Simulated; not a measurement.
**Ra⁴⁺ in [Hg] 6p3.75 7s0.25: an all-electron calculation**

What are the levels of the radium ion Ra4+, how large are its shells, and how does its energy divide?

Program: a radial shooting solver on a logarithmic mesh, Libxc functionals. Level of theory: scalar-relativistic Kohn-Sham, LDA (Slater exchange, Perdew-Wang correlation), spin-polarised, spherical densities, finite nucleus; open shells are filled with parallel spins first. These are calculated values, not measurements, unless marked.

## 1. What is computed

```
element            : radium (Z = 88)
charge             : +4
electrons          : 84
configuration      : [Hg] 6p3.75 7s0.25
nuclear rms radius : 5.7211 fm
```

In the logs a row gives level, spin channel, occupation and eigenvalue; Etot, Ekin, Encl (electron-nucleus), Eh (Hartree) and Exc are energies, all in hartree; err is the last residual, it the number of iterations.

## 2. Self-consistent calculation

Settings of this run:

```text
Z 88
configuration [Hg] 6p3.75 7s0.25 6d0 7p0
relativity scalar-relativistic
functional lda,pw
spin polarised
nucleus finite rms 5.7211 fm
c 137.035999084
```

Command:

```bash
> python run_ks.py task.json out
```

The same process makes all the runs of this session.

The program printed:

```text
1s      1   1.0000       -3824.91302808
2s      1   1.0000        -704.25037443
2p      1   3.0000        -594.21538013
3s      1   1.0000        -175.77075605
3p      1   3.0000        -144.84309084
3d      1   5.0000        -116.02463333
4s      1   1.0000         -44.17056318
4p      1   3.0000         -34.04277704
4d      1   5.0000         -23.19474477
4f      1   7.0000         -11.46137522
5s      1   1.0000         -10.32863537
5p      1   3.0000          -7.28802252
5d      1   5.0000          -3.95977340
6s      1   1.0000          -2.64564264
6p      1   3.0000          -1.90264566
7s      1   0.2500          -1.04921156
6d      1   0.0000          -1.12926863
7p      1   0.0000          -0.81892360
1s      2   1.0000       -3824.90963532
2s      2   1.0000        -704.24856659
2p      2   3.0000        -594.21287467
3s      2   1.0000        -175.76861692
3p      2   3.0000        -144.84077014
3d      2   5.0000        -116.02245989
4s      2   1.0000         -44.16725779
4p      2   3.0000         -34.03921719
4d      2   5.0000         -23.19087797
4f      2   7.0000         -11.45731391
5s      2   1.0000         -10.32007562
5p      2   3.0000          -7.27827707
5d      2   5.0000          -3.94314586
6s      2   1.0000          -2.58932279
6p      2   0.7500          -1.83980068
7s      2   0.0000          -1.01567887
6d      2   0.0000          -1.07604321
7p      2   0.0000          -0.79442652
Etot -24946.561898864522
Ekin 28800.794872565133
Encl -62604.35356264457
Eh 9279.231656619035
Exc -422.23486540412773
err 1.2028070398611436e-08
it 14
```

Wall time 0.26 s (1 thread of AMD EPYC 7R43, shared host); peak memory 0.24 GiB.

Residual by iteration: 2.6e+01, 1.3e+01, 9.9e-01, 7.9e-01, 3.8e-02, 4.9e-03, 8.8e-04, 8.9e-04, 2.6e-05, 1.3e-05, 3.5e-06, 3.8e-07, 1.2e-08, 1.2e-08.

## 3. Radial structure

From the orbitals of this run (lengths in bohr):

```tsv
level	occupation	energy (eV)	<r>	outermost maximum (interpolated)	90 % within	nodes
1s up	1	-104081	0.01457	0.00879	0.0269	0
1s down	1	-104081	0.01457	0.00879	0.0269	0
2s up	1	-19163.6	0.06124	0.0517	0.0955	1
2s down	1	-19163.6	0.06124	0.0517	0.0955	1
2p up	3	-16169.4	0.05641	0.0436	0.0922	0
2p down	3	-16169.4	0.05641	0.0436	0.0922	0
3s up	1	-4783.0	0.1580	0.146	0.232	2
3s down	1	-4782.9	0.1580	0.146	0.232	2
3p up	3	-3941.4	0.1612	0.148	0.241	1
3p down	3	-3941.3	0.1612	0.148	0.241	1
3d up	5	-3157.2	0.1463	0.120	0.226	0
3d down	5	-3157.1	0.1463	0.120	0.226	0
4s up	1	-1201.9	0.3442	0.326	0.493	3
4s down	1	-1201.9	0.3442	0.326	0.493	3
4p up	3	-926.35	0.3690	0.346	0.533	2
4p down	3	-926.25	0.3689	0.346	0.533	2
4d up	5	-631.16	0.3844	0.350	0.570	1
4d down	5	-631.06	0.3844	0.350	0.570	1
4f up	7	-311.88	0.3876	0.308	0.605	0
4f down	7	-311.77	0.3876	0.308	0.605	0
5s up	1	-281.06	0.7309	0.688	1.03	4
5s down	1	-280.82	0.7308	0.688	1.03	4
5p up	3	-198.32	0.8246	0.764	1.18	3
5p down	3	-198.05	0.8239	0.764	1.18	3
5d up	5	-107.75	0.9919	0.881	1.45	2
5d down	5	-107.30	0.9883	0.880	1.45	2
6s up	1	-71.992	1.619	1.50	2.29	5
6s down	1	-70.459	1.612	1.49	2.28	5
6p up	3	-51.774	1.927	1.77	2.73	4
6p down	0.75	-50.064	1.929	1.76	2.75	4
6d up	0	-30.729	2.580	2.34	3.70	3
6d down	0	-29.281	2.625	2.36	3.77	3
7s up	0.25	-28.551	3.276	3.15	4.56	6
7s down	0	-27.638	3.327	3.19	4.64	6
7p up	0	-22.284	3.866	3.75	5.39	5
7p down	0	-21.617	3.940	3.81	5.49	5
```

The radial density on a logarithmic grid:

```tsv
r (bohr)	4πr²ρ (e/bohr)
0.000662	9.825
0.00106	18.95
0.00169	34.58
0.00268	58.98
0.00427	90.55
0.00684	118.7
0.0109	123.9
0.0173	111.1
0.0275	130.9
0.0441	170.4
0.0702	139.1
0.112	157.6
0.178	119.2
0.285	110.5
0.453	68.50
0.720	33.51
1.15	15.30
1.82	5.217
2.92	0.7957
4.64	0.04127
```

Electron localisation function: r (bohr), ELF and a bar.

```
 0.000569  1.00 ##############################
 0.000904  1.00 ##############################
  0.00144  1.00 ##############################
  0.00231  1.00 ##############################
  0.00367  1.00 ##############################
  0.00583  0.99 ##############################
  0.00928  0.92 ############################
   0.0149  0.54 ################
   0.0237  0.36 ###########
   0.0376  0.71 #####################
   0.0598  0.57 #################
   0.0959  0.45 #############
    0.153  0.66 ####################
    0.243  0.37 ###########
    0.386  0.69 #####################
    0.619  0.36 ###########
    0.984  0.60 ##################
     1.56  0.45 ##############
     2.49  0.53 ################
     3.99  0.07 ##
```

Radial Coulomb (F) and exchange (G) integrals, eV:

```tsv
integral	shells	value
F0	7s, 7s	7.449
F0	7s, 6p	8.790
G1	7s, 6p	1.063
F0	7s, 6s	9.065
G0	7s, 6s	0.540
F0	7s, 5d	9.626
G2	7s, 5d	0.538
F0	7s, 6d	8.179
G2	7s, 6d	2.765
F0	6p, 6p	12.693
```

X-ray form factor f at sin θ/λ (1/Å): 0.05: 83.15, 0.15: 77.46, 0.25: 69.67, 0.4: 58.95, 0.6: 47.87, 1: 33.35, 1.5: 22.49.

## 4. What came out

| quantity | value |
| --- | --- |
| total energy | -24946.5619 hartree |
| exchange-correlation share of it | 1.69 % |
| −T/E | 1.1545 |
| highest occupied level | 7s up, -28.551 eV |
| most extended occupied level | 7s up, <r> = 3.28 bohr |
| radius at density 0.001 e/bohr³ | 3.75 bohr |
| maxima of the radial density | 4 |

**Reading.** 7 principal shells are occupied and 4 maxima appear in the radial density; where shells overlap, one shows as a shoulder or not at all. Relativity lifts −T/E to 1.154. This is not the tabulated ground configuration, so its levels and sizes aren't those of the ground state, and no measured value stands beside it.
